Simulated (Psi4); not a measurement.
# GeH2 (SMILES [H][Ge][H]): B2PLYP/cc-pVTZ (density fitting, density fitting for correlation, sweep point 6), part 2 of 2

Psi4 1.11.

### 3 The distorted shape

File geh2.py:

```python
import psi4

psi4.set_memory('1600 MB')
psi4.set_num_threads(1)
psi4.core.set_output_file('psi4.out', False)

m = psi4.geometry("""
0 1
Ge     1.05554810    -0.05103961    -2.57530176
H      3.12338091    -0.06761251    -0.34644538
H     -2.08518050     0.05077694     0.72297142
units bohr
symmetry c1
""")

psi4.set_options({
    'basis': 'cc-pVTZ',
    'puream': True,
    'scf_type': 'df',
    'dft_radial_points': 99,
    'dft_spherical_points': 590,
    'num_frozen_docc': 9,
})

result = psi4.energy('b2plyp')
print('E =', round(result, 9))
```

The run is started by

```
$ python geh2.py
```

psi4.out:

```text
=> Loading Basis Set <=

    Name: CC-PVTZ
    Role: ORBITAL
    Keyword: BASIS

         ---------------------------------------------------------
                                   SCF
                              RKS Reference
                        1 Threads,   1525 MiB Core
         ---------------------------------------------------------

  ==> Geometry <==

    Molecular point group: c1
    Full point group: Cs

    Geometry (in Bohr), charge = 0, multiplicity = 1:

       Center              X                  Y                   Z               Mass
    ------------   -----------------  -----------------  -----------------  -----------------
         GE          -0.014259443991    -0.073360262651     0.000000000000    73.921177761000
         H           -2.082000763150     2.155642606535     0.000000000000     1.007825032230
         H            3.127891528255     3.225129692803    -0.000000000000     1.007825032230

  Running in c1 symmetry.

  Rotational constants: A =      6.58280  B =      2.91344  C =      2.01960 [cm^-1]
  Rotational constants: A = 197347.40135  B =  87342.62340  C =  60545.99127 [MHz]
  Nuclear repulsion =   17.737346226204131

  Charge       = 0
  Multiplicity = 1
  Electrons    = 34
  Nalpha       = 17
  Nbeta        = 17

  ==> Algorithm <==

  SCF Algorithm Type is DF.
  DIIS enabled.
  MOM disabled.
  Fractional occupation disabled.
  Guess Type is SAD.
  Energy threshold   = 1.00e-06
  Density threshold  = 1.00e-06
  Integral threshold = 1.00e-12

  ==> Primary Basis <==

  Basis Set: CC-PVTZ
    Blend: CC-PVTZ
    Number of shells: 27
    Number of basis functions: 71
    Number of Cartesian functions: 79
    Spherical Harmonics?: true
    Max angular momentum: 3

  ==> DFT Potential <==

   => LibXC <=

    Version 7.1.2

   => Composite Functional: B2PLYP <=

    B2PLYP Double Hybrid Exchange-Correlation Functional

    Deriv               =              1
    GGA                 =           TRUE
    Meta                =          FALSE

    Exchange Hybrid     =           TRUE
    MP2 Hybrid          =           TRUE

   => Exchange Functionals <=

    0.4700     XC_GGA_X_B88

   => Exact (HF) Exchange <=

    0.5300               HF

   => Correlation Functionals <=

    0.7300     XC_GGA_C_LYP

   => MP2 Correlation <=

    0.2700       MP2

   => LibXC Density Thresholds  <==

    XC_GGA_C_LYP:  1.00E-14
    XC_GGA_X_B88:  1.00E-15

   => Molecular Quadrature <=

    Radial Scheme          =       TREUTLER
    Pruning Scheme         =           NONE
    Nuclear Scheme         =       TREUTLER

    Blocking Scheme        =         OCTREE
    BS radius alpha        =              1
    Pruning alpha          =              1
    Radial Points          =             99
    Spherical Points       =            590
    Total Points           =         167562
    Total Blocks           =           1290
    Max Points             =            256
    Max Functions          =             71
    Weights Tolerance      =       1.00E-15

   => Loading Basis Set <=

    Name: (CC-PVTZ AUX)
    Role: JKFIT
    Keyword: DF_BASIS_SCF

  ==> Integral Setup <==

  DFHelper Memory: AOs need 0.012 GiB; user supplied 0.800 GiB.
  SCF_SUBTYPE=INCORE selected. In-core MEM_DF algorithm will be used.
  Using in-core AOs.

  ==> MemDFJK: Density-Fitted J/K Matrices <==

    J tasked:                   Yes
    K tasked:                   Yes
    wK tasked:                   No
    Memory [MiB]:               818
    Algorithm:                 Core
    Schwarz Cutoff:           1E-12
    Mask sparsity (%):       0.0000
    Fitting Condition:        1E-10

   => Auxiliary Basis Set <=

  Basis Set: (CC-PVTZ AUX)
    Blend: CC-PVTZ-JKFIT
    Number of shells: 71
    Number of basis functions: 267
    Number of Cartesian functions: 339
    Spherical Harmonics?: true
    Max angular momentum: 4

  Cached 100.0% of DFT collocation blocks in 0.318 [GiB].

  Minimum eigenvalue in the overlap matrix is 5.6523325468E-03.
  Reciprocal condition number of the overlap matrix is 1.4104456248E-03.
    Using symmetric orthogonalization.

  ==> Pre-Iterations <==

  SCF Guess: Superposition of Atomic Densities via on-the-fly atomic UHF (no occupation information).

   -------------------------
    Irrep   Nso     Nmo
   -------------------------
     A         71      71
   -------------------------
    Total      71      71
   -------------------------

  ==> Iterations <==

                           Total Energy        Delta E     RMS |[F,P]|

   @DF-RKS iter SAD: -2073.62852236114668   -2.07363e+03   0.00000e+00
   @DF-RKS iter   1: -2076.45860187189692   -2.83008e+00   2.80173e-02 DIIS/ADIIS
   @DF-RKS iter   2: -2076.45370656544083    4.89531e-03   3.44369e-02 DIIS/ADIIS
   @DF-RKS iter   3: -2077.65994767944085   -1.20624e+00   1.04457e-03 DIIS/ADIIS
   @DF-RKS iter   4: -2077.66363472978310   -3.68705e-03   6.08354e-04 DIIS/ADIIS
   @DF-RKS iter   5: -2077.66574699159492   -2.11226e-03   8.57623e-05 DIIS
   @DF-RKS iter   6: -2077.66579031746232   -4.33259e-05   1.74688e-05 DIIS
   @DF-RKS iter   7: -2077.66579212613487   -1.80867e-06   3.22923e-06 DIIS
   @DF-RKS iter   8: -2077.66579221003713   -8.39023e-08   7.08144e-07 DIIS
  Energy and wave function converged.

  ==> Post-Iterations <==

   Electrons on quadrature grid:
      Ntotal   =   34.0000000432 ; deviation = 4.320e-08

    Orbital Energies [Eh]
    ---------------------

    Doubly Occupied:

       1A   -401.512457     2A    -50.811965     3A    -45.152623
       4A    -45.150770     5A    -45.149248     6A     -6.662739
       7A     -4.756030     8A     -4.748384     9A     -4.743847
      10A     -1.433335    11A     -1.431696    12A     -1.427115
      13A     -1.421013    14A     -1.419757    15A     -0.573103
      16A     -0.337581    17A     -0.273496

    Virtual:

      18A     -0.086113    19A     -0.022067    20A      0.074368
      21A      0.179060    22A      0.212342    23A      0.225247
      24A      0.234867    25A      0.263483    26A      0.266258
      27A      0.272062    28A      0.340789    29A      0.371522
      30A      0.395571    31A      0.507328    32A      0.740899
      33A      0.760536    34A      0.807869    35A      0.818377
      36A      0.930298    37A      1.059762    38A      1.061859
      39A      1.096819    40A      1.097960    41A      1.186806
      42A      1.190377    43A      1.223051    44A      1.225756
      45A      1.259006    46A      1.291794    47A      1.297615
      48A      1.384341    49A      1.515068    50A      1.517546
      51A      1.545574    52A      1.659407    53A      2.036058
      54A      2.530551    55A      2.847576    56A      3.348044
      57A      3.349001    58A      3.367372    59A      3.367568
      60A      3.403439    61A      3.417615    62A      3.491713
      63A      3.580881    64A      3.601385    65A      3.825055
      66A      3.838285    67A      3.925652    68A      3.984505
      69A      4.017013    70A      4.172955    71A      4.653320

    Final Occupation by Irrep:
              A
    DOCC [    17 ]
    NA   [    17 ]
    NB   [    17 ]

  @DF-RKS Final Energy: -2077.66579221003713

   => Energetics <=

    Nuclear Repulsion Energy =             17.7373462262041315
    One-Electron Energy =               -2930.0888926739689850
    Two-Electron Energy =                 872.5578794060816108
    DFT Exchange-Correlation Energy =     -37.8721251683538611
    Empirical Dispersion Energy =           0.0000000000000000
    VV10 Nonlocal Energy =                  0.0000000000000000
    Total Energy =                      -2077.6657922100371252

Computation Completed

Properties will be evaluated at   0.000000,   0.000000,   0.000000 [a0]

Properties computed using the SCF density matrix

 Multipole Moments:

 ------------------------------------------------------------------------------------
     Multipole            Electronic (a.u.)      Nuclear  (a.u.)        Total (a.u.)
 ------------------------------------------------------------------------------------

 L = 1.  Multiply by 2.5417464519 to convert [e a0] to [Debye]
 Dipole X            :         -1.2953945            0.5895886           -0.7058060
 Dipole Y            :         -3.7973290            3.0332439           -0.7640851
 Dipole Z            :         -0.0000000           -0.0000000           -0.0000000
 Magnitude           :                                                    1.0401866

 ------------------------------------------------------------------------------------

	total time  =         10 seconds =       0.17 minutes

   => Loading Basis Set <=

    Name: (CC-PVTZ AUX)
    Role: RIFIT
    Keyword: DF_BASIS_MP2

	 --------------------------------------------------------
	                          DF-MP2
	      2nd-Order Density-Fitted Moller-Plesset Theory
	              RMP2 Wavefunction,   1 Threads

	 --------------------------------------------------------

   => Auxiliary Basis Set <=

  Basis Set: (CC-PVTZ AUX)
    Blend: CC-PVTZ-RI
    Number of shells: 58
    Number of basis functions: 226
    Number of Cartesian functions: 296
    Spherical Harmonics?: true
    Max angular momentum: 5

	 --------------------------------------------------------
	                 NBF =    71, NAUX =   226
	 --------------------------------------------------------
	   CLASS    FOCC     OCC    AOCC    AVIR     VIR    FVIR
	   PAIRS       9      17       8      54      54       0
	 --------------------------------------------------------

	-----------------------------------------------------------
	 ==================> DF-MP2 Energies <====================
	-----------------------------------------------------------
	 Reference Energy          =   -2077.6657922100371252 [Eh]
	 Singles Energy            =      -0.0000000000000000 [Eh]
	 Same-Spin Energy          =      -0.0483128012966280 [Eh]
	 Opposite-Spin Energy      =      -0.1820060691542350 [Eh]
	 Correlation Energy        =      -0.2303188704508630 [Eh]
	 Total Energy              =   -2077.8961110804880263 [Eh]
	-----------------------------------------------------------
	 ================> DF-SCS-MP2 Energies <==================
	-----------------------------------------------------------
	 SCS Same-Spin Scale       =       0.3333333333333333 [-]
	 SCS Opposite-Spin Scale   =       1.2000000000000000 [-]
	 SCS Same-Spin Energy      =      -0.0161042670988760 [Eh]
	 SCS Opposite-Spin Energy  =      -0.2184072829850820 [Eh]
	 SCS Correlation Energy    =      -0.2345115500839580 [Eh]
	 SCS Total Energy          =   -2077.9003037601210053 [Eh]
	-----------------------------------------------------------

    B2PLYP Energy Summary
    ---------------------
    DFT Reference Energy                  = -2077.6657922100371252
    Scaled MP2 Correlation                =    -0.0621860950217330
    @Final double-hybrid DFT total energy = -2077.7279783050589685

	total time  =          1 seconds =       0.02 minutes
```

The script printed:

```text
E = -2077.727978305
```

Run time: 12 s. Hardware: 1 thread of Intel Xeon Platinum 8488C (Sapphire Rapids), shared host; peak memory 0.93 GiB.

### 4 What came out

What follows sums up all 2 parts.

Level: B2PLYP/cc-pVTZ (density fitting, density fitting for correlation, sweep point 6), 9 core orbitals frozen.

| quantity | value |
| --- | --- |
| first shape: total energy | -2077.79187 Eh |
| first shape: HOMO energy (SCF part's orbitals) | -7.92 eV |
| first shape: LUMO energy (SCF part's orbitals) | -1.91 eV |
| first shape: HOMO–LUMO gap (SCF part's orbitals) | 6.01 eV |
| distorted shape: total energy | -2077.72798 Eh |
| distorted shape: HOMO energy (SCF part's orbitals) | -7.44 eV |
| distorted shape: LUMO energy (SCF part's orbitals) | -2.34 eV |
| distorted shape: HOMO–LUMO gap (SCF part's orbitals) | 5.10 eV |
| energy change with the Ge1–H3 bond stretched from 1.607 to 2.411 Å | 1.739 eV |

With the Ge1–H3 bond stretched from 1.607 to 2.411 Å the energy rises by 1.74 eV (40 kcal/mol). The first shape isn't relaxed at this level, so the change isn't measured from a minimum.
